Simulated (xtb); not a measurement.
# CH7AlSSi (SMILES [CH3][AlH][S][SiH3]): GFN2-xTB

Wanted: a structure relaxation of CH7AlSSi. 

Program for the calculation: xtb 6.7.1.

1 further run of the same task is left out (set aside as unsound or not needed).

### 1 The system as given

CH7AlSSi has 11 atoms, charge 0, and is taken as a singlet. SMILES: `[CH3][AlH][S][SiH3]`. All atoms were displaced at random from a relaxed shape. The run starts from this shape.

Bond lengths: C1–Al2 2.080 Å, Al2–S3 2.114 Å, S3–Si4 2.135 Å, C1–H5 1.077 Å, C1–H6 1.206 Å, C1–H7 1.072 Å, Al2–H8 1.460 Å, Si4–H9 1.552 Å, Si4–H10 1.453 Å, Si4–H11 1.450 Å. Some angles: C1–Al2–S3 122.4°, Al2–S3–Si4 108.3°, C1–Al2–H8 121.0°, S3–Al2–H8 116.3°, Al2–C1–H5 109.2°, Al2–C1–H6 104.6°, Al2–C1–H7 118.6°, S3–Si4–H9 108.2°, S3–Si4–H10 104.3°, S3–Si4–H11 112.1°.

### 2 A geometry optimisation at GFN2-xTB

input.inp

```
$chrg 0
$spin 0
$opt
   hessian=old
$end
```

coord

```
$coord
     -3.723478561440      1.588900622847      0.718303797232  c
     -1.492411206923     -1.573480457670      1.400740592618  al
      2.439900988549     -1.318688684286      2.062541578723  s
      4.274881747345     -0.618771922247     -1.462383458803  si
     -5.611107090068      0.988704708404      0.254092574717  h
     -3.893516118134      2.620143066316      2.743145339768  h
     -3.073960795145      2.962655926405     -0.621908867614  h
     -2.533064486493     -4.119640746207      1.193002999737  h
      3.200421267405      1.872888664855     -2.575413248946  h
      6.904605725113     -0.205451024269     -0.787656746005  h
      3.954251915779     -2.695165193464     -3.220282288975  h
$end
```

Launch:

```
$ xtb coord -o normal --gfn 2 --input input.inp --parallel 1 > run.log 2> xtb.err
```

The program printed:

```text
* xtb version 6.7.1
[...]
          :  # basis functions                  41          :
[...]
          :  # electrons                        24          :
[...]
          :  Hamiltonian                  GFN2-xTB          :
[...]
          :  net charge                          0          :
          :  unpaired electrons                  0          :
[...]
   *** convergence criteria satisfied after 15 iterations ***
[...]
   *** GEOMETRY OPTIMIZATION CONVERGED AFTER 12 ITERATIONS ***
[...]
   *** convergence criteria satisfied after 3 iterations ***
[...]
         ::                     SUMMARY                     ::
         :::::::::::::::::::::::::::::::::::::::::::::::::::::
         :: total energy             -11.799765270733 Eh    ::
         :: gradient norm              0.000485874098 Eh/a0 ::
         :: HOMO-LUMO gap              4.048826859083 eV    ::
         ::.................................................::
         :: SCC energy               -11.912397859132 Eh    ::
         :: -> isotropic ES            0.048143167380 Eh    ::
         :: -> anisotropic ES          0.004380299089 Eh    ::
         :: -> anisotropic XC         -0.003280591552 Eh    ::
         :: -> dispersion             -0.006875237754 Eh    ::
         :: repulsion energy           0.112632588399 Eh    ::
         :: add. restraining           0.000000000000 Eh    ::
         :: total charge               0.000000000000 e     ::
         :::::::::::::::::::::::::::::::::::::::::::::::::::::
[...]
        12        2.0000           -0.3794454             -10.3252 (HOMO)
        13                         -0.2306537              -6.2764 (LUMO)
[...]
     #   Z          covCN         q      C6AA      α(0)
     1   6 c        3.609    -0.222    25.552     7.301
     2  13 al       2.589     0.351    94.682    19.899
     3  16 s        1.714    -0.419   159.583    21.264
     4  14 si       3.663     0.493    97.580    18.933
     5   1 h        0.924     0.055     2.255     2.349
     6   1 h        0.924     0.068     2.107     2.270
     7   1 h        0.924     0.060     2.193     2.316
     8   1 h        0.883    -0.150     7.704     4.345
     9   1 h        0.919    -0.088     5.155     3.551
    10   1 h        0.921    -0.063     4.422     3.289
    11   1 h        0.919    -0.086     5.112     3.536
[...]
     #   Z sym  total        # sym  WBO       # sym  WBO       # sym  WBO
 ---------------------------------------------------------------------------
     1   6 c    3.921 --     2 al   1.059     5 h    0.927     7 h    0.916
                             6 h    0.912
     2  13 al   3.434 --     3 s    1.144     1 c    1.059     8 h    0.876
                             4 si   0.116
     3  16 s    2.242 --     2 al   1.144     4 si   0.890
     4  14 si   3.682 --    10 h    0.897     3 s    0.890    11 h    0.886
                             9 h    0.884     2 al   0.116
     5   1 h    0.996 --     1 c    0.927
     6   1 h    0.995 --     1 c    0.912
     7   1 h    0.996 --     1 c    0.916
     8   1 h    0.977 --     2 al   0.876
     9   1 h    0.992 --     4 si   0.884
    10   1 h    0.996 --     4 si   0.897
[...]
molecular dipole:
                 x           y           z       tot (Debye)
 q only:       -0.088       0.533      -0.814
   full:       -0.476       0.637      -0.964       3.176
molecular quadrupole (traceless):
[...]
          | TOTAL ENERGY              -11.799765270733 Eh   |
          | GRADIENT NORM               0.000485874098 Eh/α |
          | HOMO-LUMO GAP               4.048826859083 eV   |
           -------------------------------------------------
[...]
```

Standard error:

```text
normal termination of xtb
```

Wall time 0.16 s (1 thread of Intel Xeon Platinum 8259CL at 2.50GHz (Skylake/Cascade Lake), shared host).

The path in brief:

| step | energy from the first frame kept (eV) |
| --- | --- |
| 0 | 0.0000 |
| 1 | -0.3534 |
| 2 | -0.3703 |
| 3 | -0.3967 |
| 4 | -0.4003 |
| 5 | -0.4023 |
| 6 | -0.4026 |
| 7 | -0.4028 |
| 8 | -0.4030 |
| 9 | -0.4034 |
| 10 | -0.4037 |
| 11 | -0.4038 |

After the run. Bond lengths: C1–Al2 1.984 Å, Al2–S3 2.198 Å, S3–Si4 2.152 Å, C1–H5 1.094 Å, C1–H6 1.097 Å, C1–H7 1.097 Å, Al2–H8 1.540 Å, Si4–H9 1.462 Å, Si4–H10 1.453 Å, Si4–H11 1.460 Å. Some angles: C1–Al2–S3 123.5°, Al2–S3–Si4 102.9°, C1–Al2–H8 123.6°, S3–Al2–H8 112.8°, Al2–C1–H5 112.4°, Al2–C1–H6 112.0°, Al2–C1–H7 112.6°, S3–Si4–H9 110.0°, S3–Si4–H10 102.6°, S3–Si4–H11 110.0°.

### 3 What came out

Level: GFN2-xTB.

| quantity | value |
| --- | --- |
| total energy at the end | -11.79977 Eh |
| dipole moment | 3.18 D |
| HOMO energy | -10.33 eV |
| LUMO energy | -6.28 eV |
| HOMO–LUMO gap | 4.05 eV |
| dispersion energy | -18.05 kJ/mol |
| mean polarisability (D4 model) | 89.1 bohr³ |

What this shows: At the final geometry: Bond lengths: C1–Al2 1.984 Å, Al2–S3 2.198 Å, S3–Si4 2.152 Å, C1–H5 1.094 Å, C1–H6 1.097 Å, C1–H7 1.097 Å, Al2–H8 1.540 Å, Si4–H9 1.462 Å, Si4–H10 1.453 Å, Si4–H11 1.460 Å. Some angles: C1–Al2–S3 123.5°, Al2–S3–Si4 102.9°, C1–Al2–H8 123.6°, S3–Al2–H8 112.8°, Al2–C1–H5 112.4°, Al2–C1–H6 112.0°, Al2–C1–H7 112.6°, S3–Si4–H9 110.0°, S3–Si4–H10 102.6°, S3–Si4–H11 110.0°. The optimisation took 12 steps and changed the energy by -0.404 eV. Mulliken charges run from -0.42 on S3 to +0.49 on Si4.
